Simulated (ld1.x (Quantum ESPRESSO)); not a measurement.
**Rhodium: generating and testing a TM potential**

Aim: build the potential from the settings below, then test how well it stands in for the atom: other configurations, scattering, ghost states and the plane-wave cutoff that it needs.

The numbers are computed with ld1.x (Quantum ESPRESSO) 7.5 (PBE, scalar-relativistic, spin-unpolarised reference atom).

### 1 The atom and the settings

The settings as typed:

```
element                        : rhodium (Rh, Z = 45)
type                           : norm-conserving Troullier–Martins (Kleinman–Bylander form)
frozen core                    : [Ar] 3d10
valence charge                 : 17
reference configuration        : 4s2 4p6 4d8 5s1 5p0
partial waves                  : 4s (bound): rc 1.60 bohr; 4p (bound): rc 1.00 bohr; 4d (bound): rc 1.75 bohr
occupied shells without a wave : 5s
local potential                : all-electron potential smoothed inside 1.45 bohr (lloc = -1)
core correction                : not asked for
```

The nodes and maxima of the atom's own shells, from an earlier all-electron run, set the scale for the radii.

All-electron outer shells of the reference configuration (PBE, scalar-relativistic, ld1.x):

```
shell  level (eV)  outermost node (bohr)  outermost maximum (bohr)
   3p     -482.86                   0.15                      0.34
   3d     -300.61                      –                      0.29
   4s      -82.49                   0.47                      0.88
   4p      -50.42                   0.47                      0.94
   4d       -5.94                   0.46                      1.14
   5s       -4.30                   1.19                      2.63
   5p       -0.85                   1.35                      3.93
```

### 2 Generating the potential

Contents of Rh.in:

```
 &input
   title='Rh', zed=45., rel=1, dft='PBE', iswitch=3,
   config='[Kr] 4d8 5s1 5p0',
   nld=3, rlderiv=1.90, eminld=-8.0, emaxld=5.0, deld=0.04
 /
 &inputp
   pseudotype=2, tm=.true., lloc=-1, rcloc=1.45,
   nlcc=.false.,
   file_pseudopw='Rh.UPF', file_wfcaegen='ae.wfc', file_wfcncgen='nc.wfc', file_beta='beta', file_chi='chi'
 /
3
4S  1  0   2.00   0.00  1.60  1.60  0.0
4P  2  1   6.00   0.00  1.00  1.00  0.0
4D  3  2   8.00   0.00  1.75  1.75  0.0
 &test
   configts(1)='4s2 4p6 4d8 5s1 5p0'
 /
```

Launch:

```console
$ ld1.x < Rh.in > Rh.out
```

The output, Rh.out (without the banner and most projector matrices):

```text
     Program LD1 v.7.5
     --------------------------- All-electron run ----------------------------

     Rh
     scalar relativistic calculation

     atomic number is 45.00
     dft =PBE   lsd =0 sic =0 latt =0  beta=0.20 tr2=1.0E-14
     Exchange-correlation= PBE
                           (   1   4   3   4   0   0   0)
     mesh =1233 r(mesh) =  98.82371 a.u. xmin = -7.00 dx = 0.01250
     1 Ry =  13.60569312 eV, c = 137.03599908

     n l     nl                  e(Ry)          e(Ha)          e(eV)
     1 0     1S 1( 2.00)     -1693.3289      -846.6645    -23038.9134
     2 0     2S 1( 2.00)      -245.4905      -122.7453     -3340.0684
     2 1     2P 1( 6.00)      -220.0045      -110.0023     -2993.3141
     3 0     3S 1( 2.00)       -43.8678       -21.9339      -596.8524
     3 1     3P 1( 6.00)       -35.4892       -17.7446      -482.8551
     4 0     4S 1( 2.00)        -6.0632        -3.0316       -82.4943
     4 1     4P 1( 6.00)        -3.7058        -1.8529       -50.4205
     3 2     3D 1(10.00)       -22.0941       -11.0470      -300.6054
     4 2     4D 1( 8.00)        -0.4366        -0.2183        -5.9401
     5 0     5S 1( 1.00)        -0.3160        -0.1580        -4.3000
     5 1     5P 1( 0.00)        -0.0625        -0.0313        -0.8508

     final scf error:  3.4E-15 reached in  34 iterations

     Etot =   -9568.237171 Ry,   -4784.118585 Ha, -130182.498676 eV

     Ekin =    9909.476171 Ry,    4954.738085 Ha,  134825.291786 eV
     Encl =  -23095.705633 Ry,  -11547.852817 Ha, -314233.083303 eV
     Eh   =    3894.991096 Ry,    1947.495548 Ha,   52994.053566 eV
     Exc  =    -276.998804 Ry,    -138.499402 Ha,   -3768.760725 eV

     normalization and overlap integrals

     s(1S/1S) =  1.000000  <r> =   0.0326  <r2> =    0.0014  r(max) =   0.0211
     s(2S/2S) =  1.000000  <r> =   0.1419  <r2> =    0.0237  r(max) =   0.1201
     s(2P/2P) =  1.000000  <r> =   0.1237  <r2> =    0.0187  r(max) =   0.0959
     s(3S/3S) =  1.000000  <r> =   0.3906  <r2> =    0.1746  r(max) =   0.3520
     s(3P/3P) =  1.000000  <r> =   0.3905  <r2> =    0.1772  r(max) =   0.3433
     s(4S/4S) =  1.000000  <r> =   0.9803  <r2> =    1.0896  r(max) =   0.8766
     s(4P/4P) =  1.000000  <r> =   1.0819  <r2> =    1.3435  r(max) =   0.9449
     s(3D/3D) =  1.000000  <r> =   0.3704  <r2> =    0.1640  r(max) =   0.2918
     s(4D/4D) =  1.000000  <r> =   1.5921  <r2> =    3.1759  r(max) =   1.1398
     s(5S/5S) =  1.000000  <r> =   3.3065  <r2> =   12.7169  r(max) =   2.6336
     s(5P/5P) =  1.000000  <r> =   5.3143  <r2> =   34.1679  r(max) =   3.9288

     ------------------------ End of All-electron run ------------------------

     --------------------- Generating NC pseudopotential ---------------------

      Generating local potential from pseudized AE potential:
      Matching radius rcloc =   1.4500

      Local pseudo, rcloc= 1.445 Estimated cut-off energy=    12.14 Ry

      Wfc   4S  rcut= 1.597  Using Troullier-Martins method

      Wfc   4P  rcut= 0.993  Using Troullier-Martins method

      Wfc   4D  rcut= 1.765  Using Troullier-Martins method

     ------------------- End of pseudopotential generation -------------------

     [... the all-electron block is printed once more ...]


     Computing logarithmic derivative in   1.89100
     Computing logarithmic derivative in   1.89100
     Computing the partial wave expansion
     R is outside the sphere for l=    0 j= 0.00
     R is outside the sphere for l=    1 j= 0.00
     R is outside the sphere for l=    2 j= 0.00

     ---------------------- Testing the pseudopotential ----------------------

     Rh
     scalar relativistic calculation

     atomic number is 45.00   valence charge is 17.00
     dft =PBE   lsd =0 sic =0 latt =0  beta=0.20 tr2=1.0E-14
     mesh =1233 r(mesh) =  98.82371 xmin = -7.00 dx = 0.01250

     n l     nl             e AE (Ry)        e PS (Ry)    De AE-PS (Ry)
     1 0     4S   1( 2.00)       -6.06322       -6.06322       -0.00000
     2 1     4P   1( 6.00)       -3.70584       -3.70591        0.00008
     3 2     4D   1( 8.00)       -0.43659       -0.43659        0.00000
     2 0     5S   1( 1.00)       -0.31604       -0.34433        0.02829  !
     3 1     5P   1( 0.00)       -0.06254       -0.06217       -0.00036

     eps = 8.7E-16  iter = 13

     Etot =   -9568.237171 Ry,   -4784.118585 Ha, -130182.498676 eV
     Etotps =  -221.219829 Ry,    -110.609915 Ha,   -3009.849107 eV

     Ekin =      76.949359 Ry,      38.474680 Ha,    1046.949370 eV
     Encl =    -475.666525 Ry,    -237.833262 Ha,   -6471.772763 eV
     Ehrt =     189.762301 Ry,      94.881151 Ha,    2581.847640 eV
     Ecxc =     -22.322395 Ry,     -11.161198 Ha,    -303.711656 eV
     Epseu=      10.057430 Ry,       5.028715 Ha,     136.838302 eV

     ---------------------- End of pseudopotential test ----------------------
```

It took 4.2 s on 1 thread of Intel Xeon Platinum 8259CL at 2.50GHz, shared host. (Generation and the later configuration tests together.)

Partial waves on a coarse radial grid (AE all-electron, PS pseudo):

| r (bohr) | 4p AE | 4p PS |
| --- | --- | --- |
| 0.088 | 0.3549 | 0.0154 |
| 0.175 | -0.2005 | 0.0610 |
| 0.262 | -0.5697 | 0.1374 |
| 0.350 | -0.4907 | 0.2463 |
| 0.438 | -0.1547 | 0.3856 |
| 0.525 | 0.2368 | 0.5475 |
| 0.612 | 0.5806 | 0.7199 |
| 0.700 | 0.8384 | 0.8831 |
| 0.788 | 1.0010 | 1.0096 |
| 0.875 | 1.0803 | 1.0809 |
| 0.962 | 1.0963 | 1.0963 |
| 1.050 | 1.0666 | 1.0666 |
| 1.138 | 1.0071 | 1.0071 |
| 1.225 | 0.9309 | 0.9309 |
| 1.312 | 0.8468 | 0.8468 |
| 1.400 | 0.7597 | 0.7597 |
| 1.487 | 0.6758 | 0.6758 |
| 1.575 | 0.5956 | 0.5956 |
| 1.662 | 0.5226 | 0.5226 |
| 1.750 | 0.4555 | 0.4555 |
| 1.838 | 0.3954 | 0.3954 |
| 1.925 | 0.3426 | 0.3426 |
| 2.012 | 0.2961 | 0.2961 |
| 2.100 | 0.2548 | 0.2548 |
| 2.188 | 0.2188 | 0.2188 |
| 2.275 | 0.1880 | 0.1880 |

### 3 Testing the new file in other configurations

Contents of Rh.test.in:

```
 &input
   title='Rh', zed=45., rel=1, dft='PBE', iswitch=2,
   config='[Kr] 4d8 5s1 5p0'
 /
 &test
   file_pseudo='Rh.UPF', nconf=8,
   configts(1)='4s2 4p6 4d8 5s1 5p0',
   configts(2)='4s2 4p6 4d8 5s0 5p0',
   configts(3)='4s2 4p6 4d7 5s0 5p0',
   configts(4)='4s2 4p6 4d6 5s0 5p0',
   configts(5)='4s2 4p6 4d7 5s2 5p0',
   configts(6)='4s2 4p6 4d5 5s0 5p0',
   configts(7)='4s2 4p6 4d8.5 5s0.5 5p0',
   configts(8)='4s2 4p6 4d7 5s1 5p0'
 /
```

Launch:

```console
$ ld1.x < Rh.test.in > Rh.test.out
```

Rh.test.out, the pseudopotential blocks:

```text
     ---------------------- Testing the pseudopotential ----------------------

     Rh
     scalar relativistic calculation

     atomic number is 45.00   valence charge is 17.00
     dft =PBE   lsd =0 sic =0 latt =0  beta=0.20 tr2=1.0E-14
     mesh =1233 r(mesh) =  98.82371 xmin = -7.00 dx = 0.01250

     n l     nl             e AE (Ry)        e PS (Ry)    De AE-PS (Ry)
     1 0     4S   1( 2.00)       -6.06322       -6.06322       -0.00000
     2 1     4P   1( 6.00)       -3.70584       -3.70591        0.00008
     3 2     4D   1( 8.00)       -0.43659       -0.43659        0.00000
     2 0     5S   1( 1.00)       -0.31604       -0.34433        0.02829  !
     3 1     5P   1( 0.00)       -0.06254       -0.06217       -0.00036

     eps = 1.2E-15  iter = 13

     Etot =   -9568.237171 Ry,   -4784.118586 Ha, -130182.498678 eV
     Etotps =  -221.219829 Ry,    -110.609914 Ha,   -3009.849104 eV

     Ekin =      76.949360 Ry,      38.474680 Ha,    1046.949373 eV
     Encl =    -475.666525 Ry,    -237.833262 Ha,   -6471.772763 eV
     Ehrt =     189.762301 Ry,      94.881151 Ha,    2581.847639 eV
     Ecxc =     -22.322395 Ry,     -11.161198 Ha,    -303.711656 eV
     Epseu=      10.057430 Ry,       5.028715 Ha,     136.838302 eV

     ---------------------- End of pseudopotential test ----------------------

     ---------------------- Testing the pseudopotential ----------------------

     Rh
     [...]
     n l     nl             e AE (Ry)        e PS (Ry)    De AE-PS (Ry)
     1 0     4S   1( 2.00)       -6.62848       -6.65249        0.02400  !
     2 1     4P   1( 6.00)       -4.27358       -4.29671        0.02312  !
     3 2     4D   1( 8.00)       -0.99835       -1.01720        0.01886  !
     2 0     5S   1( 0.00)       -0.79233       -0.84074        0.04841  !
     3 1     5P   1( 0.00)       -0.45522       -0.46249        0.00727  !

     eps = 7.6E-15  iter = 10

     Etot =   -9567.688836 Ry,   -4783.844418 Ha, -130175.038198 eV
     Etotps =  -220.633289 Ry,    -110.316645 Ha,   -3001.868825 eV
     dEtot_ae =       0.548335 Ry
     dEtot_ps =       0.586540 Ry,   Delta E=      -0.038205 Ry

     [...]
     ---------------------- End of pseudopotential test ----------------------

     ---------------------- Testing the pseudopotential ----------------------

     Rh
     [...]
     n l     nl             e AE (Ry)        e PS (Ry)    De AE-PS (Ry)
     1 0     4S   1( 2.00)       -7.60381       -7.63245        0.02863  !
     2 1     4P   1( 6.00)       -5.23634       -5.26393        0.02758  !
     3 2     4D   1( 7.00)       -1.89203       -1.91528        0.02325  !
     2 0     5S   1( 0.00)       -1.44603       -1.51812        0.07209  !
     3 1     5P   1( 0.00)       -1.01309       -1.02240        0.00931  !

     eps = 1.2E-15  iter =  9

     Etot =   -9566.254826 Ry,   -4783.127413 Ha, -130155.527503 eV
     Etotps =  -219.178043 Ry,    -109.589021 Ha,   -2982.069189 eV
     dEtot_ae =       1.982345 Ry
     dEtot_ps =       2.041786 Ry,   Delta E=      -0.059441 Ry

     [...]
     ---------------------- End of pseudopotential test ----------------------

     ---------------------- Testing the pseudopotential ----------------------

     Rh
     [...]
     n l     nl             e AE (Ry)        e PS (Ry)    De AE-PS (Ry)
     1 0     4S   1( 2.00)       -8.71237       -8.74474        0.03237  !
     2 1     4P   1( 6.00)       -6.32630       -6.35666        0.03036  !
     3 2     4D   1( 6.00)       -2.90402       -2.93024        0.02622  !
     2 0     5S   1( 0.00)       -2.18179       -2.28529        0.10349  !
     3 1     5P   1( 0.00)       -1.66334       -1.67376        0.01042  !

     eps = 7.1E-16  iter =  9

     Etot =   -9563.865762 Ry,   -4781.932881 Ha, -130123.022630 eV
     Etotps =  -216.763928 Ry,    -108.381964 Ha,   -2949.223487 eV
     dEtot_ae =       4.371409 Ry
     dEtot_ps =       4.455901 Ry,   Delta E=      -0.084492 Ry

     [...]
     ---------------------- End of pseudopotential test ----------------------

     ---------------------- Testing the pseudopotential ----------------------

     Rh
     [...]
     n l     nl             e AE (Ry)        e PS (Ry)    De AE-PS (Ry)
     1 0     4S   1( 2.00)       -6.32862       -6.30127       -0.02734  !
     2 1     4P   1( 6.00)       -3.95974       -3.93494       -0.02480  !
     3 2     4D   1( 7.00)       -0.63794       -0.61901       -0.01892  !
     2 0     5S   1( 2.00)       -0.39088       -0.41775        0.02688  !
     3 1     5P   1( 0.00)       -0.09687       -0.09128       -0.00559  !

     eps = 6.2E-15  iter = 19

     Etot =   -9568.054978 Ry,   -4784.027489 Ha, -130180.019809 eV
     Etotps =  -221.074248 Ry,    -110.537124 Ha,   -3007.868381 eV
     dEtot_ae =       0.182194 Ry
     dEtot_ps =       0.145580 Ry,   Delta E=       0.036613 Ry

     [...]
     ---------------------- End of pseudopotential test ----------------------

     ---------------------- Testing the pseudopotential ----------------------

     Rh
     [...]
     n l     nl             e AE (Ry)        e PS (Ry)    De AE-PS (Ry)
     1 0     4S   1( 2.00)       -9.92669       -9.96208        0.03539  !
     2 1     4P   1( 6.00)       -7.51698       -7.54826        0.03128  !
     3 2     4D   1( 5.00)       -4.01245       -4.03988        0.02743  !
     2 0     5S   1( 0.00)       -2.98604       -3.13169        0.14565  !
     3 1     5P   1( 0.00)       -2.38906       -2.39961        0.01055  !

     eps = 1.4E-15  iter =  9

     Etot =   -9560.415259 Ry,   -4780.207630 Ha, -130076.076148 eV
     Etotps =  -213.286073 Ry,    -106.643036 Ha,   -2901.904850 eV
     dEtot_ae =       7.821912 Ry
     dEtot_ps =       7.933756 Ry,   Delta E=      -0.111845 Ry

     [...]
     ---------------------- End of pseudopotential test ----------------------

     ---------------------- Testing the pseudopotential ----------------------

     Rh
     [...]
     n l     nl             e AE (Ry)        e PS (Ry)    De AE-PS (Ry)
     1 0     4S   1( 2.00)       -5.94422       -5.95415        0.00993  !
     2 1     4P   1( 6.00)       -3.59140       -3.60068        0.00928  !
     3 2     4D   1( 8.50)       -0.34607       -0.35316        0.00709  !
     2 0     5S   1( 0.50)       -0.28044       -0.30940        0.02897  !
     3 1     5P   1( 0.00)       -0.04637       -0.04815        0.00179

     eps = 6.0E-15  iter = 13

     Etot =   -9568.283528 Ry,   -4784.141764 Ha, -130183.129390 eV
     Etotps =  -221.253651 Ry,    -110.626825 Ha,   -3010.309272 eV
     dEtot_ae =      -0.046356 Ry
     dEtot_ps =      -0.033822 Ry,   Delta E=      -0.012535 Ry

     [...]
     ---------------------- End of pseudopotential test ----------------------

     ---------------------- Testing the pseudopotential ----------------------

     Rh
     [...]
     n l     nl             e AE (Ry)        e PS (Ry)    De AE-PS (Ry)
     1 0     4S   1( 2.00)       -6.92422       -6.92090       -0.00332
     2 1     4P   1( 6.00)       -4.55651       -4.55423       -0.00228
     3 2     4D   1( 7.00)       -1.22684       -1.22647       -0.00037
     2 0     5S   1( 1.00)       -0.89115       -0.93825        0.04710  !
     3 1     5P   1( 0.00)       -0.52302       -0.52264       -0.00038

     eps = 5.8E-15  iter = 20

     Etot =   -9567.419378 Ry,   -4783.709689 Ha, -130171.372032 eV
     Etotps =  -220.401867 Ry,    -110.200934 Ha,   -2998.720169 eV
     dEtot_ae =       0.817793 Ry
     dEtot_ps =       0.817962 Ry,   Delta E=      -0.000168 Ry

     [...]
     ---------------------- End of pseudopotential test ----------------------
```

The tests as a table, with energies relative to 4s2 4p6 4d8 5s1 5p0.

```csv
valence configuration,charge,ΔE all-electron (eV),error AE − PS (meV)
4s2 4p6 4d8 5s0 5p0,+1,7.460,-520
4s2 4p6 4d7 5s0 5p0,+2,26.971,-809
4s2 4p6 4d6 5s0 5p0,+3,59.476,-1150
4s2 4p6 4d7 5s2 5p0,0,2.479,+498
4s2 4p6 4d5 5s0 5p0,+4,106.423,-1522
4s2 4p6 4d8.5 5s0.5 5p0,0,-0.631,-171
4s2 4p6 4d7 5s1 5p0,+1,11.127,-2.3
```

### 4 Logarithmic derivatives

Taken from the files of the generation run. The phase is arctan(r·u′/u) with u = r·R, unwrapped, with energies in Ry. A pole is an energy at which the radial function vanishes at the test radius. The pseudo phase is shifted by a multiple of π to meet the all-electron one at the reference energy. Levels narrower than the energy grid can be missing from the poles. The last column is the largest difference on the grid between −1 and +1 Ry.

```tsv
channel	radius (bohr)	reference (Ry)	poles AE	poles PS	window around the reference with phases within 0.05 rad (Ry)	largest difference near zero (rad)
s	1.89	-6.06	-5.77	-5.77, 4.82	below -0.6	0.392
p	1.89	-3.71	-3.18	-3.18	below 3.3	0.004
d	1.89	-0.44	0.93	0.94	the whole range	0.000
```

Phases (rad) along the scan:

| E (Ry) | s AE | s PS | d AE | d PS |
| --- | --- | --- | --- | --- |
| -8.00 | 1.313 | 1.313 | 1.379 | 1.379 |
| -7.52 | 1.280 | 1.279 | 1.372 | 1.372 |
| -7.04 | 1.210 | 1.209 | 1.365 | 1.365 |
| -6.56 | 0.926 | 0.923 | 1.356 | 1.356 |
| -6.08 | -1.298 | -1.298 | 1.347 | 1.347 |
| -5.60 | -1.627 | -1.628 | 1.335 | 1.336 |
| -5.12 | -1.705 | -1.706 | 1.323 | 1.323 |
| -4.64 | -1.746 | -1.747 | 1.307 | 1.307 |
| -4.16 | -1.775 | -1.777 | 1.288 | 1.288 |
| -3.68 | -1.801 | -1.804 | 1.263 | 1.263 |
| -3.20 | -1.827 | -1.831 | 1.231 | 1.231 |
| -2.72 | -1.855 | -1.861 | 1.185 | 1.185 |
| -2.24 | -1.886 | -1.895 | 1.113 | 1.113 |
| -1.76 | -1.924 | -1.938 | 0.985 | 0.985 |
| -1.28 | -1.972 | -1.994 | 0.693 | 0.694 |
| -0.80 | -2.035 | -2.073 | -0.118 | -0.119 |
| -0.32 | -2.123 | -2.191 | -1.026 | -1.026 |
| 0.16 | -2.252 | -2.387 | -1.367 | -1.367 |
| 0.64 | -2.457 | -2.737 | -1.515 | -1.514 |
| 1.12 | -2.789 | -3.296 | -1.600 | -1.599 |
| 1.60 | -3.262 | -3.844 | -1.660 | -1.659 |
| 2.08 | -3.725 | -4.179 | -1.709 | -1.708 |
| 2.56 | -4.043 | -4.369 | -1.755 | -1.754 |
| 3.04 | -4.239 | -4.487 | -1.802 | -1.800 |
| 3.52 | -4.363 | -4.568 | -1.855 | -1.853 |
| 4.00 | -4.447 | -4.629 | -1.921 | -1.917 |
| 4.48 | -4.508 | -4.680 | -2.010 | -2.003 |
| 4.96 | -4.554 | -4.726 | -2.141 | -2.130 |

### 5 Plane-wave convergence, by spherical Bessel functions

A separate test, outside the generator: the pseudo-atom's Hamiltonian at the reference potential is diagonalised in spherical Bessel functions j_l(qr) that vanish at 20 bohr, with q² up to the cutoff.

All-electron valence levels (Ry): 4s -6.0632, 5s -0.3160, 4p -3.7058, 5p -0.0625, 4d -0.4366. The lowest levels of each channel (Ry) by cutoff; the last column sums, over occupied levels, occupation times the distance from the level at 400 Ry. A positive value at high cutoff is not a bound level.

| cutoff (Ry) | s #1 | s #2 | p #1 | p #2 | d #1 | f #1 | Σ f·Δε (mRy) |
| --- | --- | --- | --- | --- | --- | --- | --- |
| 8 | -5.8893 | -0.3013 | -2.3492 | -0.0243 | 0.0496 | 0.1092 | 12420.5 |
| 15 | -5.9864 | -0.3403 | -3.4179 | -0.0516 | -0.0305 | 0.1092 | 5134.5 |
| 30 | -6.0463 | -0.3422 | -3.6039 | -0.0590 | -0.3553 | 0.1092 | 1297.7 |
| 45 | -6.0600 | -0.3425 | -3.6482 | -0.0602 | -0.4308 | 0.1092 | 400.8 |
| 70 | -6.0627 | -0.3442 | -3.6987 | -0.0618 | -0.4365 | 0.1092 | 45.3 |
| 100 | -6.0631 | -0.3443 | -3.7031 | -0.0620 | -0.4366 | 0.1092 | 17.3 |
| 140 | -6.0632 | -0.3443 | -3.7051 | -0.0621 | -0.4366 | 0.1092 | 4.6 |
| 160 | -6.0632 | -0.3443 | -3.7057 | -0.0621 | -0.4366 | 0.1092 | 1.1 |
| 180 | -6.0632 | -0.3443 | -3.7058 | -0.0621 | -0.4366 | 0.1092 | 0.6 |
| 230 | -6.0632 | -0.3443 | -3.7058 | -0.0621 | -0.4366 | 0.1092 | 0.3 |
| 400 | -6.0632 | -0.3443 | -3.7059 | -0.0621 | -0.4366 | 0.1092 | 0.0 |

The sum stays within 10 mRy from 140 Ry and within 1 mRy from 180 Ry. The sum leaves out empty levels, which can need more. Ghost test: no level below the all-electron spectrum of its channel (s, p, d, f tested).

### 6 Outcome

| quantity | value |
| --- | --- |
| cutoffs for 10 and 1 mRy, occupied levels | 140 Ry and 180 Ry |
| bound ghosts | none found |
| largest miss of a reference level | 385 meV (5s) |
| largest test error (AE − PS) | -1522 meV, for 4s2 4p6 4d5 5s0 5p0 |
| largest phase difference near zero energy, channels read | 0.392 rad |

In words: Already in the reference configuration the 5s level is off by 385 meV; it has no partial wave or projector of its own. By total energies transferability is poor: the largest error is 1522 meV on 106.4 eV, for 4s2 4p6 4d5 5s0 5p0. That test lies far up in energy; among those under 40 eV, nearer to bonding, the largest error is 809 meV. The potential is very hard: the looser tolerance needs 140 Ry. The slowest occupied level is 4p: taken alone it needs 140 Ry to come within 1 mRy, against 70 Ry for 4s. No bound ghost shows below the valence levels. Near zero energy the largest phase difference among the channels read is 0.39 rad, in the s channel. All of this concerns the isolated atom, not yet a solid.
